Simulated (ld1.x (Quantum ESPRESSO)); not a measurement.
**A TM potential for Ru, from input to tests**

Aim: build the potential from the settings below, then test how well it stands in for the atom: other configurations, scattering, ghost states and the plane-wave cutoff that it needs.

Method: ld1.x (Quantum ESPRESSO) 7.5, PBEsol, scalar-relativistic.

### Step 1. Starting point

The settings as typed:

```json
{
  "element": "ruthenium (Ru, Z = 44)",
  "type": "norm-conserving Troullier–Martins (Kleinman–Bylander form)",
  "frozen core": "[Ar] 3d10",
  "valence charge": "16",
  "reference configuration": "4s2 4p6 4d6.5 5s0 5p0 (charge +1.5)",
  "partial waves": "4s (bound): rc 1.00 bohr; 4p (bound): rc 1.35 bohr; 4d (bound): rc 1.35 bohr",
  "local potential": "the d channel",
  "core correction": "Bessel-smoothed model core inside 1.00 bohr"
}
```

An earlier all-electron run gives the scale for the radii.

All-electron outer shells of the reference configuration (PBEsol, scalar-relativistic, ld1.x):

| shell | level (eV) | outermost node (bohr) | outermost maximum (bohr) |
| --- | --- | --- | --- |
| 3p | -460.45 | 0.16 | 0.36 |
| 3d | -286.62 | – | 0.30 |
| 4s | -89.80 | 0.48 | 0.92 |
| 4p | -59.83 | 0.49 | 0.98 |
| 4d | -18.11 | 0.48 | 1.21 |
| 5s | -14.57 | 1.23 | 2.50 |
| 5p | -9.49 | 1.38 | 3.05 |

### Step 2. Generation

Ru.in

```
 &input
   title='Ru', zed=44., rel=1, dft='PBESOL', iswitch=3,
   config='[Kr] 4d6.5 5s0 5p0',
   nld=3, rlderiv=1.50, eminld=-9.0, emaxld=5.0, deld=0.04
 /
 &inputp
   pseudotype=2, tm=.true., lloc=2,
   nlcc=.true., new_core_ps=.true., rcore=1.00,
   file_pseudopw='Ru.UPF', file_wfcaegen='ae.wfc', file_wfcncgen='nc.wfc', file_beta='beta', file_chi='chi'
 /
3
4S  1  0   2.00   0.00  1.00  1.00  0.0
4P  2  1   6.00   0.00  1.35  1.35  0.0
4D  3  2   6.50   0.00  1.35  1.35  0.0
 &test
   configts(1)='4s2 4p6 4d6.5 5s0 5p0'
 /
```

Command:

```bash
$ ld1.x < Ru.in > Ru.out
```

The output, Ru.out (without the banner and most projector matrices):

```text
     Program LD1 v.7.5
     --------------------------- All-electron run ----------------------------

     Ru
     scalar relativistic calculation

     atomic number is 44.00
     dft =PBESOL   lsd =0 sic =0 latt =0  beta=0.20 tr2=1.0E-14
     Exchange-correlation= PBESOL
                           (   1   4  10   8   0   0   0)
     mesh =1233 r(mesh) = 101.06970 a.u. xmin = -7.00 dx = 0.01250
     1 Ry =  13.60569312 eV, c = 137.03599908

     n l     nl                  e(Ry)          e(Ha)          e(eV)
     1 0     1S 1( 2.00)     -1612.4176      -806.2088    -21938.0587
     2 0     2S 1( 2.00)      -232.6953      -116.3477     -3165.9812
     2 1     2P 1( 6.00)      -208.5487      -104.2744     -2837.4499
     3 0     3S 1( 2.00)       -41.7757       -20.8879      -568.3880
     3 1     3P 1( 6.00)       -33.8421       -16.9211      -460.4456
     4 0     4S 1( 2.00)        -6.6003        -3.3001       -89.8012
     4 1     4P 1( 6.00)        -4.3975        -2.1987       -59.8305
     3 2     3D 1(10.00)       -21.0663       -10.5332      -286.6221
     4 2     4D 1( 6.50)        -1.3310        -0.6655       -18.1086
     5 0     5S 1( 0.00)        -1.0708        -0.5354       -14.5684
     5 1     5P 1( 0.00)        -0.6974        -0.3487        -9.4891

     final scf error:  5.5E-15 reached in  24 iterations

     Etot =   -9055.771849 Ry,   -4527.885924 Ha, -123210.052765 eV

     Ekin =    9363.917543 Ry,    4681.958771 Ha,  127402.588513 eV
     Encl =  -21809.099510 Ry,  -10904.549755 Ha, -296727.915228 eV
     Eh   =    3650.785416 Ry,    1825.392708 Ha,   49671.466023 eV
     Exc  =    -261.375296 Ry,    -130.687648 Ha,   -3556.192072 eV

     normalization and overlap integrals

     s(1S/1S) =  1.000000  <r> =   0.0334  <r2> =    0.0015  r(max) =   0.0216
     s(2S/2S) =  1.000000  <r> =   0.1457  <r2> =    0.0250  r(max) =   0.1229
     s(2P/2P) =  1.000000  <r> =   0.1270  <r2> =    0.0197  r(max) =   0.0981
     s(3S/3S) =  1.000000  <r> =   0.4030  <r2> =    0.1859  r(max) =   0.3600
     s(3P/3P) =  1.000000  <r> =   0.4032  <r2> =    0.1891  r(max) =   0.3555
     s(4S/4S) =  1.000000  <r> =   1.0179  <r2> =    1.1747  r(max) =   0.9193
     s(4P/4P) =  1.000000  <r> =   1.1254  <r2> =    1.4522  r(max) =   0.9785
     s(3D/3D) =  1.000000  <r> =   0.3843  <r2> =    0.1768  r(max) =   0.3022
     s(4D/4D) =  1.000000  <r> =   1.5776  <r2> =    3.0051  r(max) =   1.2102
     s(5S/5S) =  1.000000  <r> =   2.8708  <r2> =    9.3123  r(max) =   2.4988
     s(5P/5P) =  1.000000  <r> =   3.5694  <r2> =   14.4486  r(max) =   3.0520

     ------------------------ End of All-electron run ------------------------

     --------------------- Generating NC pseudopotential ---------------------

      Generating local pot.: lloc=2, matching radius rcloc =   1.3500

      Computing core charge for nlcc:

       r > 1.00 : true rho core
      Core charge pseudized with two Bessel functions
      Integrated core pseudo-charge :   3.46

      Wfc   4S  rcut= 0.991  Using Troullier-Martins method

      Wfc   4P  rcut= 1.338  Using Troullier-Martins method

     ------------------- End of pseudopotential generation -------------------

     [... the all-electron block is printed once more ...]


     Computing logarithmic derivative in   1.50618
     Computing logarithmic derivative in   1.50618
     Computing the partial wave expansion
     R is outside the sphere for l=    0 j= 0.00
     R is outside the sphere for l=    1 j= 0.00
       no projector for channel:   2

     ---------------------- Testing the pseudopotential ----------------------

     Ru
     scalar relativistic calculation

     atomic number is 44.00   valence charge is 16.00
     dft =PBESOL   lsd =0 sic =0 latt =0  beta=0.20 tr2=1.0E-14
     mesh =1233 r(mesh) = 101.06970 xmin = -7.00 dx = 0.01250

     n l     nl             e AE (Ry)        e PS (Ry)    De AE-PS (Ry)
     1 0     4S   1( 2.00)       -6.60027       -6.60040        0.00013
     2 1     4P   1( 6.00)       -4.39746       -4.39749        0.00003
     3 2     4D   1( 6.50)       -1.33096       -1.33094       -0.00001
     2 0     5S   1( 0.00)       -1.07076       -1.06978       -0.00098
     3 1     5P   1( 0.00)       -0.69743       -0.69851        0.00108

     eps = 5.4E-16  iter =  6

     Etot =   -9055.771849 Ry,   -4527.885924 Ha, -123210.052765 eV
     Etotps =  -195.255836 Ry,     -97.627918 Ha,   -2656.590991 eV

     Ekin =      65.600360 Ry,      32.800180 Ha,     892.538362 eV
     Encl =    -388.354253 Ry,    -194.177127 Ha,   -5283.828791 eV
     Ehrt =     145.455820 Ry,      72.727910 Ha,    1979.027244 eV
     Ecxc =     -27.641643 Ry,     -13.820822 Ha,    -376.083714 eV
     (Ecc =      -6.769297 Ry,      -3.384648 Ha,     -92.100977 eV)
     Epseu=       9.683881 Ry,       4.841940 Ha,     131.755908 eV

     ---------------------- End of pseudopotential test ----------------------
```

It took 2 s on 1 thread, shared host. This counts the later configuration tests of the new file too.

All-electron and pseudo partial waves u(r) = r·R(r), from the program's wave files:

| r (bohr) | 4p AE | 4p PS | 4d AE | 4d PS |
| --- | --- | --- | --- | --- |
| 0.068 | 0.3675 | 0.0101 | -0.0802 | 0.0010 |
| 0.135 | 0.1109 | 0.0395 | -0.2641 | 0.0080 |
| 0.202 | -0.3248 | 0.0875 | -0.3877 | 0.0258 |
| 0.270 | -0.5554 | 0.1543 | -0.4007 | 0.0586 |
| 0.338 | -0.5310 | 0.2374 | -0.3204 | 0.1080 |
| 0.405 | -0.3391 | 0.3331 | -0.1859 | 0.1723 |
| 0.473 | -0.0651 | 0.4412 | -0.0245 | 0.2506 |
| 0.540 | 0.2182 | 0.5545 | 0.1377 | 0.3363 |
| 0.608 | 0.4795 | 0.6713 | 0.2920 | 0.4268 |
| 0.675 | 0.6922 | 0.7818 | 0.4267 | 0.5139 |
| 0.742 | 0.8546 | 0.8813 | 0.5411 | 0.5947 |
| 0.810 | 0.9692 | 0.9642 | 0.6358 | 0.6665 |
| 0.878 | 1.0385 | 1.0237 | 0.7097 | 0.7261 |
| 0.945 | 1.0696 | 1.0563 | 0.7639 | 0.7720 |
| 1.013 | 1.0711 | 1.0630 | 0.8024 | 0.8059 |
| 1.080 | 1.0499 | 1.0463 | 0.8265 | 0.8277 |
| 1.148 | 1.0115 | 1.0105 | 0.8391 | 0.8394 |
| 1.215 | 0.9624 | 0.9622 | 0.8419 | 0.8420 |
| 1.283 | 0.9051 | 0.9051 | 0.8371 | 0.8371 |
| 1.350 | 0.8447 | 0.8447 | 0.8262 | 0.8262 |
| 1.418 | 0.7818 | 0.7818 | 0.8104 | 0.8104 |
| 1.485 | 0.7200 | 0.7200 | 0.7911 | 0.7911 |
| 1.553 | 0.6589 | 0.6589 | 0.7688 | 0.7688 |
| 1.620 | 0.6013 | 0.6013 | 0.7448 | 0.7448 |
| 1.688 | 0.5459 | 0.5459 | 0.7190 | 0.7190 |
| 1.755 | 0.4947 | 0.4947 | 0.6928 | 0.6928 |

### Step 3. Testing the new file in other configurations

Ru.test.in

```
 &input
   title='Ru', zed=44., rel=1, dft='PBESOL', iswitch=2,
   config='[Kr] 4d6.5 5s0 5p0'
 /
 &test
   file_pseudo='Ru.UPF', nconf=8,
   configts(1)='4s2 4p6 4d6.5 5s0 5p0',
   configts(2)='4s2 4p6 4d7 5s1 5p0',
   configts(3)='4s2 4p6 4d7 5s0 5p0',
   configts(4)='4s2 4p6 4d6 5s0 5p0',
   configts(5)='4s2 4p6 4d7.5 5s0.5 5p0',
   configts(6)='4s1 4p6 4d7 5s1 5p0',
   configts(7)='4s2 4p6 4d7 5s0 5p1',
   configts(8)='4s2 4p6 4d6 5s2 5p0'
 /
```

Command:

```bash
$ ld1.x < Ru.test.in > Ru.test.out
```

Ru.test.out, the pseudopotential blocks:

```text
     ---------------------- Testing the pseudopotential ----------------------

     Ru
     scalar relativistic calculation

     atomic number is 44.00   valence charge is 16.00
     dft =PBESOL   lsd =0 sic =0 latt =0  beta=0.20 tr2=1.0E-14
     mesh =1233 r(mesh) = 101.06970 xmin = -7.00 dx = 0.01250

     n l     nl             e AE (Ry)        e PS (Ry)    De AE-PS (Ry)
     1 0     4S   1( 2.00)       -6.60027       -6.60040        0.00013
     2 1     4P   1( 6.00)       -4.39746       -4.39749        0.00003
     3 2     4D   1( 6.50)       -1.33096       -1.33094       -0.00001
     2 0     5S   1( 0.00)       -1.07076       -1.06978       -0.00098
     3 1     5P   1( 0.00)       -0.69743       -0.69851        0.00108

     eps = 7.4E-17  iter =  6

     Etot =   -9055.771849 Ry,   -4527.885924 Ha, -123210.052765 eV
     Etotps =  -195.255837 Ry,     -97.627918 Ha,   -2656.590992 eV

     Ekin =      65.600360 Ry,      32.800180 Ha,     892.538363 eV
     Encl =    -388.354253 Ry,    -194.177127 Ha,   -5283.828795 eV
     Ehrt =     145.455820 Ry,      72.727910 Ha,    1979.027246 eV
     Ecxc =     -27.641643 Ry,     -13.820822 Ha,    -376.083714 eV
     (Ecc =      -6.769297 Ry,      -3.384648 Ha,     -92.100977 eV)
     Epseu=       9.683881 Ry,       4.841940 Ha,     131.755908 eV

     ---------------------- End of pseudopotential test ----------------------

     ---------------------- Testing the pseudopotential ----------------------

     Ru
     [...]
     n l     nl             e AE (Ry)        e PS (Ry)    De AE-PS (Ry)
     1 0     4S   1( 2.00)       -5.60902       -5.60939        0.00037
     2 1     4P   1( 6.00)       -3.40883       -3.40915        0.00032
     3 2     4D   1( 7.00)       -0.38341       -0.38372        0.00031
     2 0     5S   1( 1.00)       -0.31370       -0.31323       -0.00048
     3 1     5P   1( 0.00)       -0.06357       -0.06401        0.00044

     eps = 9.5E-15  iter = 15

     Etot =   -9056.870064 Ry,   -4528.435032 Ha, -123224.994752 eV
     Etotps =  -196.353525 Ry,     -98.176762 Ha,   -2671.525802 eV
     dEtot_ae =      -1.098216 Ry
     dEtot_ps =      -1.097688 Ry,   Delta E=      -0.000528 Ry

     [...]
     ---------------------- End of pseudopotential test ----------------------

     ---------------------- Testing the pseudopotential ----------------------

     Ru
     [...]
     n l     nl             e AE (Ry)        e PS (Ry)    De AE-PS (Ry)
     1 0     4S   1( 2.00)       -6.15206       -6.15244        0.00038
     2 1     4P   1( 6.00)       -3.95459       -3.95478        0.00020
     3 2     4D   1( 7.00)       -0.92212       -0.92214        0.00002
     2 0     5S   1( 0.00)       -0.76879       -0.76797       -0.00082
     3 1     5P   1( 0.00)       -0.44196       -0.44268        0.00072

     eps = 8.9E-16  iter =  6

     Etot =   -9056.333607 Ry,   -4528.166804 Ha, -123217.695881 eV
     Etotps =  -195.817607 Ry,     -97.908803 Ha,   -2664.234266 eV
     dEtot_ae =      -0.561759 Ry
     dEtot_ps =      -0.561770 Ry,   Delta E=       0.000012 Ry

     [...]
     ---------------------- End of pseudopotential test ----------------------

     ---------------------- Testing the pseudopotential ----------------------

     Ru
     [...]
     n l     nl             e AE (Ry)        e PS (Ry)    De AE-PS (Ry)
     1 0     4S   1( 2.00)       -7.08712       -7.08687       -0.00024
     2 1     4P   1( 6.00)       -4.87726       -4.87705       -0.00021
     3 2     4D   1( 6.00)       -1.77344       -1.77334       -0.00010
     2 0     5S   1( 0.00)       -1.39537       -1.39422       -0.00116
     3 1     5P   1( 0.00)       -0.97839       -0.97992        0.00152

     eps = 3.0E-15  iter =  9

     Etot =   -9054.997085 Ry,   -4527.498543 Ha, -123199.511572 eV
     Etotps =  -194.481063 Ry,     -97.240531 Ha,   -2646.049660 eV
     dEtot_ae =       0.774763 Ry
     dEtot_ps =       0.774774 Ry,   Delta E=      -0.000010 Ry

     [...]
     ---------------------- End of pseudopotential test ----------------------

     ---------------------- Testing the pseudopotential ----------------------

     Ru
     [...]
     n l     nl             e AE (Ry)        e PS (Ry)    De AE-PS (Ry)
     1 0     4S   1( 2.00)       -5.50091       -5.50141        0.00050
     2 1     4P   1( 6.00)       -3.30512       -3.30546        0.00034
     3 2     4D   1( 7.50)       -0.30339       -0.30355        0.00016
     2 0     5S   1( 0.50)       -0.28024       -0.27974       -0.00051
     3 1     5P   1( 0.00)       -0.04746       -0.04777        0.00031

     eps = 2.4E-16  iter = 14

     Etot =   -9056.893095 Ry,   -4528.446548 Ha, -123225.308099 eV
     Etotps =  -196.376852 Ry,     -98.188426 Ha,   -2671.843188 eV
     dEtot_ae =      -1.121246 Ry
     dEtot_ps =      -1.121016 Ry,   Delta E=      -0.000231 Ry

     [...]
     ---------------------- End of pseudopotential test ----------------------

     ---------------------- Testing the pseudopotential ----------------------

     Ru
     [...]
     n l     nl             e AE (Ry)        e PS (Ry)    De AE-PS (Ry)
     1 0     4S   1( 1.00)       -6.57792       -6.57851        0.00059
     2 1     4P   1( 6.00)       -4.34975       -4.35063        0.00089
     3 2     4D   1( 7.00)       -1.21334       -1.21293       -0.00041
     2 0     5S   1( 1.00)       -0.87911       -0.87857       -0.00053
     3 1     5P   1( 0.00)       -0.51593       -0.51741        0.00148

     eps = 1.3E-16  iter = 12

     Etot =   -9050.796285 Ry,   -4525.398142 Ha, -123142.356767 eV
     Etotps =  -190.277218 Ry,     -95.138609 Ha,   -2588.853435 eV
     dEtot_ae =       4.975564 Ry
     dEtot_ps =       4.978619 Ry,   Delta E=      -0.003055 Ry

     [...]
     ---------------------- End of pseudopotential test ----------------------

     ---------------------- Testing the pseudopotential ----------------------

     Ru
     [...]
     n l     nl             e AE (Ry)        e PS (Ry)    De AE-PS (Ry)
     1 0     4S   1( 2.00)       -5.72819       -5.72782       -0.00037
     2 1     4P   1( 6.00)       -3.52916       -3.52868       -0.00048
     3 2     4D   1( 7.00)       -0.49827       -0.49777       -0.00050
     2 0     5S   1( 0.00)       -0.39329       -0.39226       -0.00103
     3 1     5P   1( 1.00)       -0.12630       -0.12642        0.00013

     eps = 5.1E-15  iter = 13

     Etot =   -9056.611397 Ry,   -4528.305699 Ha, -123221.475407 eV
     Etotps =  -196.095851 Ry,     -98.047926 Ha,   -2668.019972 eV
     dEtot_ae =      -0.839549 Ry
     dEtot_ps =      -0.840015 Ry,   Delta E=       0.000466 Ry

     [...]
     ---------------------- End of pseudopotential test ----------------------

     ---------------------- Testing the pseudopotential ----------------------

     Ru
     [...]
     n l     nl             e AE (Ry)        e PS (Ry)    De AE-PS (Ry)
     1 0     4S   1( 2.00)       -5.85305       -5.85300       -0.00005
     2 1     4P   1( 6.00)       -3.64181       -3.64200        0.00019
     3 2     4D   1( 6.00)       -0.56417       -0.56478        0.00061
     2 0     5S   1( 2.00)       -0.38422       -0.38378       -0.00044
     3 1     5P   1( 0.00)       -0.09814       -0.09889        0.00075

     eps = 2.4E-15  iter = 13

     Etot =   -9056.746930 Ry,   -4528.373465 Ha, -123223.319419 eV
     Etotps =  -196.229596 Ry,     -98.114798 Ha,   -2669.839663 eV
     dEtot_ae =      -0.975081 Ry
     dEtot_ps =      -0.973759 Ry,   Delta E=      -0.001322 Ry

     [...]
     ---------------------- End of pseudopotential test ----------------------
```

The tests as a table, with energies relative to 4s2 4p6 4d6.5 5s0 5p0. The frozen-core shift comes from a second all-electron run, not shown, with the core orbitals held at their reference shape; it is that run's ΔE less the relaxed one.

```csv
valence configuration,charge,ΔE all-electron (eV),error AE − PS (meV),frozen-core shift (meV)
4s2 4p6 4d7 5s1 5p0,0,-14.942,-7.2,-1.0
4s2 4p6 4d7 5s0 5p0,+1,-7.643,+0.2,+0.8
4s2 4p6 4d6 5s0 5p0,+2,10.541,-0.1,-0.7
4s2 4p6 4d7.5 5s0.5 5p0,0,-15.255,-3.1,+0.5
4s1 4p6 4d7 5s1 5p0,+1,67.696,-42,+22
4s2 4p6 4d7 5s0 5p1,0,-11.423,+6.3,-0.2
4s2 4p6 4d6 5s2 5p0,0,-13.267,-18,-4.4
```

### Step 4. Scattering by logarithmic derivatives

Taken from the files of the generation run. The phase is arctan(r·u′/u) with u = r·R, unwrapped, with energies in Ry. A pole is an energy at which the radial function vanishes at the test radius. The pseudo phase is shifted by a multiple of π to meet the all-electron one at the reference energy. Levels narrower than the energy grid can be missing from the poles. The last column is the largest difference on the grid between −1 and +1 Ry.

```tsv
channel	radius (bohr)	reference (Ry)	poles AE	poles PS	window around the reference with phases within 0.05 rad (Ry)	largest difference near zero (rad)
s	1.51	-6.60	-4.83	-4.83	the whole range	0.001
p	1.51	-4.40	-1.97	-1.97	the whole range	0.003
d	1.51	-1.33	2.60	2.57	the whole range	0.001
```

Phases (rad) along the scan:

| E (Ry) | p AE | p PS | s AE | s PS |
| --- | --- | --- | --- | --- |
| -9.00 | 1.216 | 1.215 | 1.002 | 1.002 |
| -8.52 | 1.184 | 1.183 | 0.836 | 0.837 |
| -8.04 | 1.143 | 1.142 | 0.500 | 0.500 |
| -7.56 | 1.086 | 1.085 | -0.173 | -0.173 |
| -7.08 | 1.003 | 1.002 | -0.858 | -0.858 |
| -6.60 | 0.871 | 0.870 | -1.205 | -1.205 |
| -6.12 | 0.641 | 0.640 | -1.375 | -1.375 |
| -5.64 | 0.213 | 0.211 | -1.474 | -1.474 |
| -5.16 | -0.415 | -0.416 | -1.538 | -1.538 |
| -4.68 | -0.912 | -0.912 | -1.584 | -1.583 |
| -4.20 | -1.185 | -1.185 | -1.619 | -1.619 |
| -3.72 | -1.337 | -1.337 | -1.649 | -1.648 |
| -3.24 | -1.432 | -1.432 | -1.674 | -1.673 |
| -2.76 | -1.497 | -1.498 | -1.696 | -1.696 |
| -2.28 | -1.545 | -1.546 | -1.718 | -1.717 |
| -1.80 | -1.583 | -1.584 | -1.738 | -1.737 |
| -1.32 | -1.614 | -1.615 | -1.758 | -1.757 |
| -0.84 | -1.641 | -1.642 | -1.779 | -1.778 |
| -0.36 | -1.665 | -1.666 | -1.801 | -1.800 |
| 0.12 | -1.687 | -1.689 | -1.824 | -1.823 |
| 0.60 | -1.708 | -1.711 | -1.850 | -1.849 |
| 1.08 | -1.729 | -1.732 | -1.879 | -1.878 |
| 1.56 | -1.750 | -1.755 | -1.912 | -1.912 |
| 2.04 | -1.772 | -1.778 | -1.951 | -1.951 |
| 2.52 | -1.796 | -1.803 | -1.999 | -2.000 |
| 3.00 | -1.821 | -1.831 | -2.058 | -2.060 |
| 3.48 | -1.850 | -1.862 | -2.133 | -2.137 |
| 3.96 | -1.883 | -1.899 | -2.232 | -2.241 |
| 4.44 | -1.921 | -1.944 | -2.367 | -2.384 |
| 4.92 | -1.968 | -2.000 | -2.552 | -2.584 |

### Step 5. Plane-wave convergence, by spherical Bessel functions

This step uses the generator's waves and projectors in a separate script. Basis: spherical Bessel functions vanishing at 20 bohr, q² up to the cutoff; potential fixed at the reference.

All-electron valence levels (Ry): 4s -6.6003, 5s -1.0708, 4p -4.3975, 5p -0.6974, 4d -1.3310. The lowest levels of each channel (Ry) by cutoff; the last column sums, over occupied levels, occupation times the distance from the level at 400 Ry. A positive value at high cutoff is not a bound level.

| cutoff (Ry) | s #1 | s #2 | p #1 | p #2 | d #1 | f #1 | Σ f·Δε (mRy) |
| --- | --- | --- | --- | --- | --- | --- | --- |
| 8 | -5.6434 | -0.9518 | -3.3064 | -0.5745 | -0.6743 | -0.1552 | 12728.3 |
| 18 | -5.9202 | -0.9781 | -4.3113 | -0.6862 | -1.0685 | -0.1555 | 3583.5 |
| 30 | -6.3493 | -1.0319 | -4.3639 | -0.6963 | -1.2587 | -0.1556 | 1173.1 |
| 50 | -6.5612 | -1.0635 | -4.3885 | -0.6977 | -1.3279 | -0.1556 | 151.4 |
| 70 | -6.5658 | -1.0642 | -4.3963 | -0.6984 | -1.3308 | -0.1556 | 76.5 |
| 110 | -6.5950 | -1.0689 | -4.3972 | -0.6985 | -1.3309 | -0.1556 | 12.4 |
| 120 | -6.5976 | -1.0693 | -4.3974 | -0.6985 | -1.3309 | -0.1556 | 6.1 |
| 160 | -6.5990 | -1.0696 | -4.3974 | -0.6985 | -1.3309 | -0.1556 | 2.8 |
| 200 | -6.5999 | -1.0697 | -4.3975 | -0.6985 | -1.3309 | -0.1556 | 0.9 |
| 260 | -6.6003 | -1.0698 | -4.3975 | -0.6985 | -1.3309 | -0.1556 | 0.1 |
| 400 | -6.6004 | -1.0698 | -4.3975 | -0.6985 | -1.3309 | -0.1556 | 0.0 |

The sum stays within 10 mRy from 120 Ry and within 1 mRy from 200 Ry. The sum leaves out empty levels, which can need more. Ghost test: no level below the all-electron spectrum of its channel (s, p, d, f tested).

### Step 6. Results

| quantity | value |
| --- | --- |
| cutoffs for 10 and 1 mRy, occupied levels | 120 Ry and 200 Ry |
| bound ghosts | none found |
| largest test error (AE − PS) | -42 meV, for 4s1 4p6 4d7 5s1 5p0 |
| largest phase difference near zero energy, channels read | 0.003 rad |

In words: By total energies transferability is fair: the largest error is 42 meV on 67.7 eV, for 4s1 4p6 4d7 5s1 5p0. That test lies far up in energy; among those under 40 eV, nearer to bonding, the largest error is 18 meV. By its cutoff, 120 Ry for the looser tolerance, it is hard. The slowest occupied level is 4s: taken alone it needs 180 Ry to come within 1 mRy, against 90 Ry for 4p. It is free of bound ghosts as far as tested. Near zero energy the phases of the channels with partial waves agree within 0.003 rad.
